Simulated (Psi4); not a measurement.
# BaS (SMILES [S][Ba]) at BLYP/def2-TZVP (core potential)

Aim: the vertical ionisation energy of BaS at BLYP/def2-TZVP (core potential), from 2 runs. 

The results are computed with Psi4 1.11.

3 further runs of the same task are left out: 3 set aside as unsound or not needed.

## Step 1: Starting point

The species is BaS (2 atoms), meant as a singlet with charge 0. As SMILES, `[S][Ba]`. The bond length is the measured one.

Bond lengths: S1–Ba2 2.507 Å.

## Step 2: Energy and gradient at BLYP/def2-TZVP (core potential)

run.py

```python
import psi4

psi4.set_memory('1600 MB')
psi4.set_num_threads(1)
psi4.core.set_output_file('bas.out', False)

geom = psi4.geometry("""
0 1
S      0.000000     0.000000     0.000000
Ba     0.000000     0.000000     2.507400
symmetry c1
""")

options = {'basis': 'def2-TZVP', 'puream': True, 'e_convergence': 1e-09, 'd_convergence': 1e-08, 'scf_type': 'pk', 'dft_radial_points': 99, 'dft_spherical_points': 590}
psi4.set_options(options)

energy_value = psi4.gradient("BLYP")
print('gradient / Eh bohr^-1')
print(energy_value.np.round(6))
```

The run is started by

```sh
$ python run.py
```

bas.out (excerpt; [...] marks lines left out):

```text
[...]
    !!!  WARNING: ECP capability is in beta. Please check occupations closely.  !!!
[...]
  Running in c1 symmetry.
[...]
  Nuclear repulsion =   33.767390008454974
[...]
  Multiplicity = 1
[...]
  Nalpha       = 13
  Nbeta        = 13
[...]
    Number of basis functions: 77
[...]
   @RKS iter   1:  -423.29609387116750    1.45409e-01   1.12148e-02 ADIIS/DIIS
[...]
   @RKS iter  12:  -423.70511907780201   -2.98485e-10   8.40401e-09 DIIS
[...]
    Orbital Energies [Eh]
    ---------------------
    Doubly Occupied:
       1A    -87.975188     2A     -7.538523     3A     -5.563681
       4A     -5.563681     5A     -5.563265     6A     -1.208367
       7A     -0.656100     8A     -0.650629     9A     -0.650629
      10A     -0.462218    11A     -0.138557    12A     -0.138557
      13A     -0.136952
[...]
  @RKS Final Energy:  -423.70511907780201
   => Energetics <=
    Nuclear Repulsion Energy =             33.7673900084549743
    One-Electron Energy =                -661.4974352404165074
    Two-Electron Energy =                 233.4837689246905086
    DFT Exchange-Correlation Energy =     -29.4588427705309748
    Empirical Dispersion Energy =           0.0000000000000000
    VV10 Nonlocal Energy =                  0.0000000000000000
    Total Energy =                       -423.7051190778020100
[...]
 Multipole Moments:
 ------------------------------------------------------------------------------------
     Multipole            Electronic (a.u.)      Nuclear  (a.u.)        Total (a.u.)
 ------------------------------------------------------------------------------------
 L = 1.  Multiply by 2.5417464519 to convert [e a0] to [Debye]
 Dipole X            :         -0.0000005            0.0000000           -0.0000005
 Dipole Y            :          0.0000003            0.0000000            0.0000003
 Dipole Z            :         56.2962445          -52.6265014            3.6697431
 Magnitude           :                                                    3.6697431
[...]
  -Total Gradient:
     Atom            X                  Y                   Z
    ------   -----------------  -----------------  -----------------
       1        0.000000002755    -0.000000001455     0.011652669801
       2       -0.000000002753     0.000000001454    -0.011657286847
[...]
```

The script printed:

```text
gradient / Eh bohr^-1
[[ 0.       -0.        0.011653]
 [-0.        0.       -0.011657]]
```

Wall time 8.1 s (1 thread of INTEL XEON PLATINUM 8581C at 2.10GHz (Emerald Rapids), shared host); peak memory 0.5 GiB.

## Step 3: The doublet cation: the energy at UBLYP/def2-TZVP (core potential)

bas.json

```json
{
 "schema_name": "qcschema_input",
 "schema_version": 1,
 "molecule": {
  "schema_name": "qcschema_molecule",
  "schema_version": 2,
  "symbols": ["S", "Ba"],
  "geometry": [0.0, 0.0, 0.0, 0.0, 0.0, 4.73829928],
  "molecular_charge": 1,
  "molecular_multiplicity": 2,
  "fix_symmetry": "c1"
 },
 "driver": "energy",
 "model": {
  "method": "blyp",
  "basis": "def2-TZVP"
 },
 "keywords": {
  "reference": "uks",
  "puream": true,
  "e_convergence": 1e-09,
  "d_convergence": 1e-08,
  "scf_type": "pk",
  "dft_radial_points": 99,
  "dft_spherical_points": 590,
  "maxiter": 200
 }
}
```

The run is started by

```sh
$ psi4 --qcschema bas.json -n 1 --memory 1600MB
```

stdout (excerpt; [...] marks lines left out):

```text
[...]
    !!!  WARNING: ECP capability is in beta. Please check occupations closely.  !!!
[...]
  Running in c1 symmetry.
[...]
  Nuclear repulsion =   33.767390058147619
[...]
  Multiplicity = 2
[...]
  Nalpha       = 13
  Nbeta        = 12
[...]
    Number of basis functions: 77
[...]
   @UKS iter   1:  -423.31083507058889    1.30868e-01   7.70098e-03 DIIS/ADIIS
[...]
   @UKS iter  13:  -423.46259888648723   -1.36424e-12   5.95507e-09 DIIS
[...]
   @S^2 Observed:                7.530102599E-01
[...]
    Orbital Energies [Eh]
    ---------------------
    Alpha Occupied:
       1A    -88.246845     2A     -7.808621     3A     -5.844989
       4A     -5.829500     5A     -5.829500     6A     -1.443720
       7A     -0.902925     8A     -0.877838     9A     -0.877838
      10A     -0.725880    11A     -0.411209    12A     -0.376504
      13A     -0.376504
    Alpha Virtual:
      14A     -0.249831    15A     -0.225026    16A     -0.225026
      17A     -0.207240    18A     -0.207240    19A     -0.193604
      20A     -0.139550    21A     -0.139550    22A     -0.125415
      23A     -0.095843    24A     -0.095839    25A     -0.093446
[...]
  @UKS Final Energy:  -423.46259888648723
   => Energetics <=
    Nuclear Repulsion Energy =             33.7673900581476190
    One-Electron Energy =                -655.0670383380515887
    Two-Electron Energy =                 227.0651086817259738
    DFT Exchange-Correlation Energy =     -29.2280592883092467
    Empirical Dispersion Energy =           0.0000000000000000
    VV10 Nonlocal Energy =                  0.0000000000000000
    Total Energy =                       -423.4625988864872284
[...]
 Multipole Moments:
 ------------------------------------------------------------------------------------
     Multipole            Electronic (a.u.)      Nuclear  (a.u.)        Total (a.u.)
 ------------------------------------------------------------------------------------
 L = 1.  Multiply by 2.5417464519 to convert [e a0] to [Debye]
 Dipole X            :          0.0000138            0.0000000            0.0000138
 Dipole Y            :          0.0000039            0.0000000            0.0000039
 Dipole Z            :         55.0981489          -52.6265013            2.4716477
 Magnitude           :                                                    2.4716477
[...]
```

The result, in JSON:

```text
{
 "driver": "energy",
 "model": {
  "method": "blyp",
  "basis": "def2-TZVP"
 },
 "success": true,
 "return_result": -423.4625988864872,
 "properties": {
  "calcinfo_nbasis": 77,
  "calcinfo_nmo": 77,
  "calcinfo_nalpha": 13,
  "calcinfo_nbeta": 12,
  "calcinfo_natom": 2,
  "nuclear_repulsion_energy": 33.76739005814762,
  "return_energy": -423.4625988864872,
  "scf_one_electron_energy": -655.0670383380516,
  "scf_two_electron_energy": 227.06510868172597,
  "scf_xc_energy": -29.228059288309247,
  "scf_dipole_moment": [1.3817362003574877e-05, 3.90924811294354e-06, 2.471647665400127],
  "scf_total_energy": -423.4625988864872,
  "scf_iterations": 13
 }
}
```

Run time: 6 s. Hardware: 1 thread of INTEL XEON PLATINUM 8581C at 2.10GHz (Emerald Rapids), shared host; peak memory 0.51 GiB.

## Step 4: Outcome

At BLYP/def2-TZVP (core potential):

| quantity | value |
| --- | --- |
| singlet BaS: total energy | -423.70512 Eh |
| singlet BaS: dipole moment | 9.33 D |
| singlet BaS: HOMO energy | -3.73 eV |
| singlet BaS: LUMO energy | -2.29 eV |
| singlet BaS: HOMO–LUMO gap | 1.44 eV |
| singlet BaS: largest force on an atom | 0.599 eV/Å |
| doublet cation: total energy | -423.46260 Eh |
| doublet cation: HOMO energy (highest over α and β) | -9.97 eV |
| doublet cation: LUMO energy (lowest over α and β) | -9.70 eV |
| doublet cation: ⟨S²⟩ | 0.753 |
| vertical ionisation energy (to the doublet cation) | 6.599 eV |

The vertical ionisation energy comes to 6.60 eV (637 kJ/mol). The largest force (singlet BaS) is 0.60 eV/Å: the shape isn't a stationary point for this species at this level. −ε(HOMO) before ionisation, 3.73 eV, is 2.87 eV below this ionisation energy.
